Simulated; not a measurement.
# Ga3Ni2: what a guessed cell relaxes into, part 2 of 2

Where does this trial cell of Ga3Ni2 go when cell and atoms are let free?

DFT PBE, scalar-relativistic, plane waves, PAW.

## Step 4: Full relaxation

The end of the coarse run is made exact in the group found at a tolerance of 0.06 Å and reduced to its primitive cell. The moments had died out, so spin is switched off.

The input, input.yaml:

```yaml
crystal:
  lattice:
    - [3.9812267961, 0.0, 0.0]
    - [0.0, 3.9812267961, 0.0]
    - [0.0, 0.0, 4.9293446093]
  atoms:
    - { symbol: Ga, position: [0.5, 0.5, 0.5] }
    - { symbol: Ga, position: [0.5, 0.0, 0.0] }
    - { symbol: Ga, position: [0.0, 0.5, 0.0] }
    - { symbol: Ni, position: [0.0, 0.0, 0.2666505539] }
    - { symbol: Ni, position: [0.0, 0.0, 0.7333494461] }
basis:
  ecutwfc: 420
kpoints:
  mp_grid: { grid: [10, 10, 8] }
hamiltonian:
  xc: pbe
scf:
  occupations: { method: gaussian, width: 0.1 }
output:
  forces: true
  stress: true
  eigenvalues: true
relax:
  adjacent_minimum: "off"
  f_tol: 0.01
  max_steps: 80
  cell: { stress_tol: 0.05 }
```

The run is started by

```
> dft run input.yaml --threads 4 --pin off --max-ram 8192MiB --backend cpu --events-out ev --progress --plain --runs-dir out
```

Output:

```text
Warning: RAYON_NUM_THREADS=4 ignored (pool sized by the plan → 4); use --threads N
Engine: dft, aarch64-unknown-linux-gnu
Pseudopotentials: kind: paw
Pseudopotential: Ga, paw, valence charge 13, recommended cutoff 420 eV (normal), Ga.paw
Pseudopotential: Ni, paw, valence charge 18, recommended cutoff 420 eV (normal), Ni.paw
Functional definition: PBE
  parameter kappa = 0.804
  parameter beta = 0.06672455060314922
  exchange = pbe_x(kappa = kappa, mu = beta*pi^2/3)
  correlation = pbe_c(beta = beta)
Crystal: 5 atoms, lattice volume = 78.131 Å³
Basis set: ecut = 420 eV, 1537 PW (Γ), exchange–correlation on 54×54×72 points (8 copies of the dense FFT grid, shifted against one another)
Bands: 45, of which v1, the nominal top of the filled ones, is band 38 counted from 1 (37 counted from 0)
Symmetry: 16 space group operations
Space group: P4/mmm (ITA 123), of the structure as read, at distance tolerance 4.3e-5 Å
k-points: 105 of 800
Non-local potential: Ga, projectors of the file, l = 0: 2, l = 1: 2, l = 2: 3, l = 3: 1
Non-local potential: Ni, projectors of the file, l = 0: 3, l = 1: 2, l = 2: 3, l = 3: 1
PAW form: soft (Blöchl's): semilocal exchange-correlation on the pseudo side does not see the compensation charge
PAW one-centre angular grid: Ga, 590 points (default); XC on 64 Gauss nodes
PAW one-centre angular grid: Ni, 590 points (default); XC on 64 Gauss nodes
Initial density: superposition of atomic densities (neutral atoms: chi_scale 0, normalization atom), corrected by the library's trained network
Initial wavefunctions: pseudopotential atomic-orbital guess
Functional: x = pbe(κ = 0.804, μ = 0.2195149727645171), c = pbe(β = 0.06672455060314922)
SCF iter   1: F=—  HF=-23028.573991 eV  |F-HF|=—  |Δ(HF+E_count)|=         —  Δρ=9.80e-3  dr2=4.48e-2  ethr=1.77e-3  ⟨swp⟩=6.2  Hψ=16318  notcnv=0  defer=3
preconditioner: auto → Kerker (q_TF=auto, 2.710 Å⁻¹)  [metal: Δε(μ)=0.003 eV  Ē_g=12.750 eV  σ=0.100 eV  W_gap=0.02  n_scr=28 (ndim 8)  ℏωp=32.3 eV  f_vac=0.000  D(μ)=3.22/eV (n_scr^D=28)]
SCF iter   2: F=—  HF=-23028.569513 eV  |F-HF|=—  |Δ(HF+E_count)|=   4.48e-3  Δρ=4.09e-3  dr2=1.02e-2  ethr=5.97e-5  ⟨swp⟩=1.7  Hψ=5686  notcnv=0  defer=5
SCF iter   3: F=—  HF=-23028.568369 eV  |F-HF|=—  |Δ(HF+E_count)|=   1.14e-3  Δρ=7.54e-4  dr2=8.03e-4  ethr=1.35e-5  ⟨swp⟩=1.2  Hψ=4551  notcnv=0  defer=5
SCF iter   4: F=—  HF=-23028.568320 eV  |F-HF|=—  |Δ(HF+E_count)|=   4.91e-5  Δρ=2.99e-4  dr2=6.33e-5  ethr=1.07e-6  ⟨swp⟩=2.0  Hψ=7568  notcnv=0  defer=5
SCF iter   5: F=—  HF=-23028.568239 eV  |F-HF|=—  |Δ(HF+E_count)|=   8.14e-5  Δρ=1.54e-4  dr2=1.63e-5  ethr=8.44e-8  ⟨swp⟩=2.0  Hψ=7421  notcnv=0  defer=5
SCF iter   6: F=—  HF=-23028.568231 eV  |F-HF|=—  |Δ(HF+E_count)|=   8.00e-6  Δρ=5.81e-5  dr2=4.09e-6  ethr=2.17e-8  ⟨swp⟩=2.0  Hψ=6499  notcnv=0  defer=5
SCF iter   7: F=—  HF=-23028.568230 eV  |F-HF|=—  |Δ(HF+E_count)|=   5.19e-7  Δρ=1.65e-5  dr2=3.16e-7  ethr=5.46e-9  ⟨swp⟩=2.7  Hψ=7459  notcnv=0  defer=5
SCF iter   8: F=-23028.568230 eV  HF=-23028.568230 eV  |F-HF|=7.02e-8  |Δ(HF+E_count)|=   2.47e-9  Δρ=6.87e-6  dr2=3.05e-8  ethr=1.33e-10  ⟨swp⟩=8.5  Hψ=21434  notcnv=0
SCF 1 converged in 8 iterations: F = -23028.568230 eV  dr2 = 3.05e-8
relax step   1: F+E_penalty+E_count = -23028.56823032 eV  Δ(F+E_penalty+E_count) = +0.000e0 eV  max|allowed force component| = 1.635e-2 eV/Å  Δτ_max = 0.0000 Å  P = -0.078 GPa  Ω = 78.131 Å³  (8 SCF iters, dr2 threshold 1.00e-7 eV, accepted)
Crystal: 5 atoms, lattice volume = 77.994 Å³
Initial density: handed on by an earlier stage of this run
Initial wavefunctions: those handed on with the density
iter 1 solved again at ethr=1.64e-7 eV; its pass at ethr=3.10e-3 eV (dr2=1.23e-4 eV) is discarded
SCF iter   1: F=—  HF=-23028.570086 eV  |F-HF|=—  |Δ(HF+E_count)|=         —  Δρ=5.70e-4  dr2=1.62e-4  ethr=1.64e-7  ⟨swp⟩=3.0  Hψ=24357  notcnv=0
preconditioner: auto → Kerker (q_TF=auto, 2.711 Å⁻¹)  [metal: Δε(μ)=0.007 eV  Ē_g=12.754 eV  σ=0.100 eV  W_gap=0.04  n_scr=28 (ndim 8)  ℏωp=32.3 eV  f_vac=0.000  D(μ)=3.22/eV (n_scr^D=28)]
SCF iter   2: F=—  HF=-23028.570014 eV  |F-HF|=—  |Δ(HF+E_count)|=   7.24e-5  Δρ=2.76e-4  dr2=4.61e-5  ethr=1.64e-7  ⟨swp⟩=1.0  Hψ=4725  notcnv=0
SCF iter   3: F=—  HF=-23028.570003 eV  |F-HF|=—  |Δ(HF+E_count)|=   1.08e-5  Δρ=6.58e-5  dr2=4.24e-6  ethr=6.14e-8  ⟨swp⟩=2.5  Hψ=6748  notcnv=0
SCF iter   4: F=—  HF=-23028.570002 eV  |F-HF|=—  |Δ(HF+E_count)|=   1.02e-6  Δρ=2.87e-5  dr2=5.33e-7  ethr=5.65e-9  ⟨swp⟩=2.0  Hψ=7474  notcnv=0
iter 5 did not close the SCF: its close was put off for the readings that it lacked (scf_convergence_deferred on its scf_iter line)
SCF iter   5: F=-23028.570002 eV  HF=-23028.570002 eV  |F-HF|=1.26e-7  |Δ(HF+E_count)|=   2.26e-7  Δρ=1.32e-5  dr2=1.33e-7  ethr=7.10e-10  ⟨swp⟩=2.0  Hψ=6609  notcnv=0
SCF iter   6: F=-23028.570002 eV  HF=-23028.570002 eV  |F-HF|=5.74e-9  |Δ(HF+E_count)|=   3.73e-8  Δρ=3.81e-6  dr2=1.26e-8  ethr=1.78e-10  ⟨swp⟩=2.5  Hψ=17024  notcnv=0
SCF 2 converged in 6 iterations: F = -23028.570002 eV  dr2 = 1.26e-8
relax step   2: F+E_penalty+E_count = -23028.57000185 eV  Δ(F+E_penalty+E_count) = -1.772e-3 eV  max|allowed force component| = 2.749e-3 eV/Å  Δτ_max = 0.0015 Å  P = -0.021 GPa  Ω = 77.994 Å³  energy of the carried Pulay correction = +5.115e-5 eV  (6 SCF iters, dr2 threshold 5.00e-7 eV, accepted)
Crystal: 5 atoms, lattice volume = 77.830 Å³
iter 1 solved again at ethr=4.93e-7 eV; its pass at ethr=3.10e-3 eV (dr2=3.70e-4 eV) is discarded
SCF iter   1: F=—  HF=-23028.571174 eV  |F-HF|=—  |Δ(HF+E_count)|=         —  Δρ=9.54e-4  dr2=4.69e-4  ethr=4.93e-7  ⟨swp⟩=3.0  Hψ=24363  notcnv=0
preconditioner: auto → Kerker (q_TF=auto, 2.712 Å⁻¹)  [metal: Δε(μ)=0.008 eV  Ē_g=12.759 eV  σ=0.100 eV  W_gap=0.04  n_scr=28 (ndim 8)  ℏωp=32.3 eV  f_vac=0.000  D(μ)=3.25/eV (n_scr^D=28)]
SCF iter   2: F=—  HF=-23028.571100 eV  |F-HF|=—  |Δ(HF+E_count)|=   7.37e-5  Δρ=4.60e-4  dr2=1.37e-4  ethr=4.93e-7  ⟨swp⟩=1.0  Hψ=4725  notcnv=0
SCF iter   3: F=—  HF=-23028.571028 eV  |F-HF|=—  |Δ(HF+E_count)|=   7.20e-5  Δρ=1.04e-4  dr2=1.00e-5  ethr=1.82e-7  ⟨swp⟩=2.1  Hψ=6342  notcnv=0
SCF iter   4: F=—  HF=-23028.571026 eV  |F-HF|=—  |Δ(HF+E_count)|=   2.15e-6  Δρ=4.56e-5  dr2=1.08e-6  ethr=1.34e-8  ⟨swp⟩=2.0  Hψ=7718  notcnv=0
iter 5 did not close the SCF: its close was put off for the readings that it lacked (scf_convergence_deferred on its scf_iter line)
SCF iter   5: F=-23028.571025 eV  HF=-23028.571025 eV  |F-HF|=2.94e-7  |Δ(HF+E_count)|=   5.11e-7  Δρ=2.11e-5  dr2=3.14e-7  ethr=1.44e-9  ⟨swp⟩=2.0  Hψ=6511  notcnv=0
SCF iter   6: F=-23028.571025 eV  HF=-23028.571025 eV  |F-HF|=4.07e-9  |Δ(HF+E_count)|=   8.83e-8  Δρ=6.24e-6  dr2=2.29e-8  ethr=4.19e-10  ⟨swp⟩=3.0  Hψ=19011  notcnv=0
SCF 3 converged in 6 iterations: F = -23028.571025 eV  dr2 = 2.29e-8
relax step   3: F+E_penalty+E_count = -23028.57102523 eV  Δ(F+E_penalty+E_count) = -1.023e-3 eV  max|allowed force component| = 2.033e-3 eV/Å  Δτ_max = 0.0033 Å  P = +0.006 GPa  Ω = 77.830 Å³  energy of the carried Pulay correction = +1.123e-4 eV  (6 SCF iters, dr2 threshold 4.44e-7 eV, accepted)
Initial wavefunctions: pseudopotential atomic-orbital guess (no wavefunctions were taken with the density)
iter 1 solved again at ethr=2.08e-7 eV; its pass at ethr=3.10e-3 eV (dr2=1.56e-4 eV) is discarded
SCF iter   1: F=—  HF=-23028.570875 eV  |F-HF|=—  |Δ(HF+E_count)|=         —  Δρ=1.54e-4  dr2=4.14e-7  ethr=2.08e-7  ⟨swp⟩=3.0  Hψ=29202  notcnv=0
preconditioner: auto → Kerker (q_TF=auto, 2.712 Å⁻¹)  [metal: Δε(μ)=0.009 eV  Ē_g=12.762 eV  σ=0.100 eV  W_gap=0.05  n_scr=28 (ndim 8)  ℏωp=32.3 eV  f_vac=0.000  D(μ)=3.25/eV (n_scr^D=28)]
SCF iter   2: F=—  HF=-23028.570897 eV  |F-HF|=—  |Δ(HF+E_count)|=   2.20e-5  Δρ=7.85e-5  dr2=1.27e-7  ethr=5.51e-10  ⟨swp⟩=2.1  Hψ=8536  notcnv=0
SCF iter   3: F=—  HF=-23028.570919 eV  |F-HF|=—  |Δ(HF+E_count)|=   2.16e-5  Δρ=9.00e-6  dr2=4.73e-9  ethr=1.70e-10  ⟨swp⟩=2.0  Hψ=6154  notcnv=0
SCF iter   4: F=—  HF=-23028.570919 eV  |F-HF|=—  |Δ(HF+E_count)|=   2.54e-7  Δρ=1.63e-6  dr2=1.91e-9  ethr=6.30e-12  ⟨swp⟩=2.0  Hψ=7891  notcnv=0
SCF iter   5: F=—  HF=-23028.570919 eV  |F-HF|=—  |Δ(HF+E_count)|=  8.44e-10  Δρ=6.09e-7  dr2=4.21e-10  ethr=2.54e-12  ⟨swp⟩=2.0  Hψ=6311  notcnv=0
SCF iter   6: F=-23028.570919 eV  HF=-23028.570919 eV  |F-HF|=7.28e-12  |Δ(HF+E_count)|=  4.00e-11  Δρ=1.49e-7  dr2=2.22e-11  ethr=1.00e-12  ⟨swp⟩=3.9  Hψ=20592  notcnv=0
SCF 4 converged in 6 iterations: F = -23028.570919 eV  dr2 = 2.22e-11
relax step   4: F+E_penalty+E_count = -23028.57091904 eV  Δ(F+E_penalty+E_count) = +1.062e-4 eV  max|allowed force component| = 2.002e-3 eV/Å  Δτ_max = 0.0000 Å  P = +0.007 GPa  Ω = 77.830 Å³  stress off target by 1.57e-2 GPa  SCF on the basis re-selected at this cell (its energy is not comparable with the rows above)  (6 SCF iters)
basis re-selected at this cell: Δ(F+E_penalty+E_count) = +1.062e-4 eV, ΔP = +0.001 GPa vs the last step (what re-selecting the basis moved, of the pressure what is left beyond the Pulay correction that the steps carried, after the strain that the cell walked since its last selection, with what the two solves' SCF thresholds leave and, on support functions, any second-order correction that the steps lacked; it is no measure of the basis error at this ecutwfc). This SCF's stress stands 1.57e-2 GPa from its target on what of the cell is left free (relax.cell.stress_tol is 5.00e-2 GPa) and its largest allowed force component is 2.00e-3 eV/Å (relax.f_tol is 1.00e-2 eV/Å): within both
SCF converged after 6 iterations
Free energy (F): -23028.570919 eV
Harris-Foulkes:  -23028.570919 eV  (|F-HF|=7.28e-12)
Internal energy: -23028.554680 eV  (E = F + TS)
E sigma→0 (E₀):  -23028.562799 eV
Entropy (-TS):   -0.016239 eV (-3.248 meV/atom)
Fermi energy:    12.077833 eV
--- Per-component energies (eV) ---
  E_band       = -804.314791
  E_kinetic    = 915.107227
  E_local      = -14055.862913  (includes V_loc(G=0)·N_el)
  E_nonlocal   = 2550.336616
  E_hartree    = 6235.797096
  E_xc         = -376.626042
  E_vxc        = -392.054563  (∫ρ·V_xc dr)
  E_paw        = -9230.477917  (= ΣΔE_a)
  E_vpaw       = -2293.436104  (= ΣTr[D̂ρ^β])
  E_aug_tail   = 0.000718  (compensation charges beyond the density's cutoff)
  E_ewald      = -9066.829465
  E_smearing   = -0.016239  (= −TS)
  E_closure    = 0.000000  (closes the sum)
  Σ components = -23028.570919   (vs F -23028.570919, Δ=0.00e0)
--- Forces (eV/Å), atoms counted from 1 ---
  atom   1  Ga    -0.00000000    -0.00000000     0.00000000
  atom   2  Ga     0.00000000     0.00000000     0.00000000
  atom   3  Ga     0.00000000    -0.00000000     0.00000000
  atom   4  Ni    -0.00000000     0.00000000    -0.00200214
  atom   5  Ni     0.00000000    -0.00000000     0.00200214
  max |Σ_I F_I| component: 3.47e-18 eV/Å
--- Stress (GPa, compression-positive) ---
        0.002600       0.000000      -0.000000
        0.000000       0.002600       0.000000
       -0.000000       0.000000       0.015679
  P = ⅓ Tr σ = 0.0070 GPa (0.070 kbar)
--- Band table (eV; the first three rows and the last of 105) ---
  k-point 0: bands = ["-91.0672", "-91.0502", "-51.6505", "-51.4956", "-51.4356", "-51.4356", "-51.4206", "-51.4206", "-3.1278", "-3.0910", "-2.9774", "-2.9512", "-2.9512", "-2.7846", "-2.7846", "-2.7808", "-2.7004", "-2.6465", "-2.5999", "-2.5954", "-2.5954", "-2.5823", "-2.5615", "1.1666", "7.3521", "7.6742", "8.3220", "8.5904", "8.5904", "9.0022", "9.8689", "10.2707", "10.5722", "11.0146", "11.0146", "11.0810", "11.0810", "12.2890", "13.6788", "14.1608", "17.6139", "17.6139", "18.1748", "18.2633", "18.8624"]
  k-point 1: bands = ["-91.0669", "-91.0505", "-51.6469", "-51.4993", "-51.4353", "-51.4353", "-51.4209", "-51.4209", "-3.1275", "-3.0896", "-2.9764", "-2.9477", "-2.9477", "-2.7834", "-2.7834", "-2.7782", "-2.6984", "-2.6473", "-2.6010", "-2.6010", "-2.6002", "-2.5864", "-2.5615", "1.2429", "6.3002", "8.3585", "8.6219", "8.6219", "8.6308", "9.1645", "9.8196", "10.2804", "10.5618", "10.6521", "10.6521", "11.5071", "11.5071", "12.3467", "13.6861", "14.2672", "16.8207", "16.8207", "17.2055", "17.8963", "19.6508"]
  k-point 2: bands = ["-91.0661", "-91.0513", "-51.6374", "-51.5089", "-51.4344", "-51.4344", "-51.4218", "-51.4218", "-3.1269", "-3.0863", "-2.9738", "-2.9392", "-2.9392", "-2.7796", "-2.7796", "-2.7721", "-2.6924", "-2.6492", "-2.6153", "-2.6153", "-2.6008", "-2.5976", "-2.5615", "1.4572", "5.2318", "8.4584", "8.7067", "8.7067", "9.1261", "9.6886", "9.7644", "10.3076", "10.3180", "10.3180", "10.5331", "12.0425", "12.0425", "12.6480", "13.7042", "14.6353", "15.6819", "15.6819", "16.1367", "17.3465", "20.0025"]
  k-point 104: bands = ["-91.0648", "-91.0526", "-51.6209", "-51.5254", "-51.4330", "-51.4330", "-51.4236", "-51.4236", "-3.0128", "-3.0128", "-2.9839", "-2.9776", "-2.8608", "-2.8608", "-2.7769", "-2.7630", "-2.7524", "-2.7524", "-2.6163", "-2.6121", "-2.5861", "-2.5861", "-2.5716", "5.9011", "5.9011", "6.6212", "7.0960", "7.3885", "8.9920", "8.9920", "9.7776", "10.2918", "10.2918", "10.3327", "10.4920", "10.5100", "11.1763", "11.2182", "11.4331", "11.4331", "11.4792", "18.6147", "19.8033", "19.8033", "22.1807"]
--- Relaxed structure (3 steps of the walk, 3 accepted, 1 SCFs on fresh bases) ---
  F+E_penalty+E_count = -23028.57091904 eV   max|allowed force component| = 2.002e-3 eV/Å   (the final SCF, on the basis selected at the relaxed cell)
  cell:  # Å, volume = 77.8299 Å³
    - [3.9564843243002294, 1.7935620175398366e-34, 1.7935620175398366e-34]
    - [-1.2554934122778857e-33, 3.9564843243002294, -2.8360699402348662e-33]
    - [4.441387399113223e-34, -3.511471912423892e-33, 4.971960057411252]
  atoms:
    - { symbol: Ga, position: [0.49999999999999994, 0.49999999999999994, 0.5] }
    - { symbol: Ga, position: [0.49999999999999994, 1.4007102548801547e-35, -8.79794178268635e-21] }
    - { symbol: Ga, position: [-1.8314640893752302e-35, 0.49999999999999994, -8.797941782686333e-21] }
    - { symbol: Ni, position: [4.7766242217814184e-35, 1.724314479026081e-36, 0.26762814787705586] }
    - { symbol: Ni, position: [7.195388641675649e-35, 1.724314479026081e-36, 0.732371852122944] }
```

It took 24 s on 4 threads of Arm Neoverse V2, shared host; peak memory 0.59 GiB.

The steps of the relaxation:

| step | energy from step 1 (eV/cell) | largest force component (eV/Å) | pressure (GPa) | volume (Å³) |
| --- | --- | --- | --- | --- |
| 1 | 0.0000 | 0.0163 | -0.08 | 78.13 |
| 2 | -0.0018 | 0.0027 | -0.02 | 77.99 |
| 3 | -0.0028 | 0.0020 | 0.01 | 77.83 |
| 4 | -0.0027 | 0.0020 | 0.01 | 77.83 |

Step 1 is the start. Step 4 repeats the geometry before it on a plane-wave basis chosen anew for that cell, so its energy need not be comparable with the rows above.

|  | before | after | change |
| --- | --- | --- | --- |
| a (Å) | 3.981 | 3.956 | -0.6 % |
| b (Å) | 3.981 | 3.956 | -0.6 % |
| c (Å) | 4.929 | 4.972 | +0.9 % |
| volume (Å³/atom) | 15.63 | 15.57 | -0.4 % |
| shortest distance (Å) | 2.301 | 2.311 | +0.4 % |
| space group (0.01 Å) | P4/mmm | P4/mmm | same |

Forces and stress were held to the start's 16 operations: a distortion of lower symmetry was not tested.

## Step 5: Changed: occupations.method methfessel_paxton

The input, input.yaml:

```yaml
crystal:
  lattice:
    - [3.9564843243, 0.0, 0.0]
    - [0.0, 3.9564843243, 0.0]
    - [0.0, 0.0, 4.9719600574]
  atoms:
    - { symbol: Ga, position: [0.5, 0.5, 0.5] }
    - { symbol: Ga, position: [0.5, 0.0, 0.0] }
    - { symbol: Ga, position: [0.0, 0.5, 0.0] }
    - { symbol: Ni, position: [0.0, 0.0, 0.2676281479] }
    - { symbol: Ni, position: [0.0, 0.0, 0.7323718521] }
basis:
  ecutwfc: 420
kpoints:
  mp_grid: { grid: [10, 10, 8] }
hamiltonian:
  xc: pbe
scf:
  occupations: { method: methfessel_paxton, width: 0.1 }
output:
  forces: true
  eigenvalues: true
  stress: true
```

The run is started by

```
> dft run input.yaml --threads 4 --pin off --max-ram 8192MiB --backend cpu --events-out ev --progress --plain --runs-dir out
```

Output, cut to the lines that bear on the results:

```text
Warning: RAYON_NUM_THREADS=4 ignored (pool sized by the plan → 4); use --threads N
[...]
[... 4 set-up lines as earlier in the session ...]
[...]
Crystal: 5 atoms, lattice volume = 77.830 Å³
[...]
  atom   2  Ga     0.00000000    -0.00000000     0.00000000
  atom   3  Ga     0.00000000     0.00000000     0.00000000
  atom   4  Ni     0.00000000     0.00000000    -0.01009658
  atom   5  Ni     0.00000000     0.00000000     0.01009658
[...]
--- Stress (GPa, compression-positive) ---
       -0.017729       0.000000       0.000000
        0.000000      -0.017729       0.000000
        0.000000       0.000000      -0.031377
  P = ⅓ Tr σ = -0.0223 GPa (-0.223 kbar)
--- Band table (eV; the first three rows and the last of 105) ---
[...]
```

Run time: 5.4 s. Hardware: 4 threads of Arm Neoverse V2, shared host; peak memory 0.56 GiB.

```
    run     ending        energy change  pressure (GPa)  gap (eV)  force (eV/Å)  cycles   time
 step 4  converged                    0             0.0      0.00          0.00       -   24 s
variant  converged  +0.1 meV/atom (σ→0)             0.0      0.00          0.01       8  5.4 s
```

Changing the smearing leaves the energy as it was (+0.1 meV/atom).

## Step 6: Outcome

This closing draws on all 2 parts. Changes of volume or cell count from the first structure of part 1.

| quantity | value |
| --- | --- |
| symmetry at the end (tolerance 0.05 Å) | space group P4/mmm (No. 123) |
| conventional cell | a = 3.956 Å, b = 3.956 Å, c = 4.972 Å, α = 90.00°, β = 90.00°, γ = 90.00° |
| volume | 15.57 Å³/atom |
| energy over the elements | -0.01 eV/atom |
| gap on the mesh | none (metal) |

The symmetry goes from space group P4mm (No. 99) to space group P4/mmm (No. 123), and the volume per atom shrinks by 16.5 % from the first guess. The formation energy of this structure is too near zero to say whether it is bound against the elements. No finished test with a distortion of lower symmetry is shown, so the end may be a saddle point. A spin-polarised run here lost its starting moments, which speaks against magnetism, though one start doesn't rule it out. Other magnetic orders were not searched.
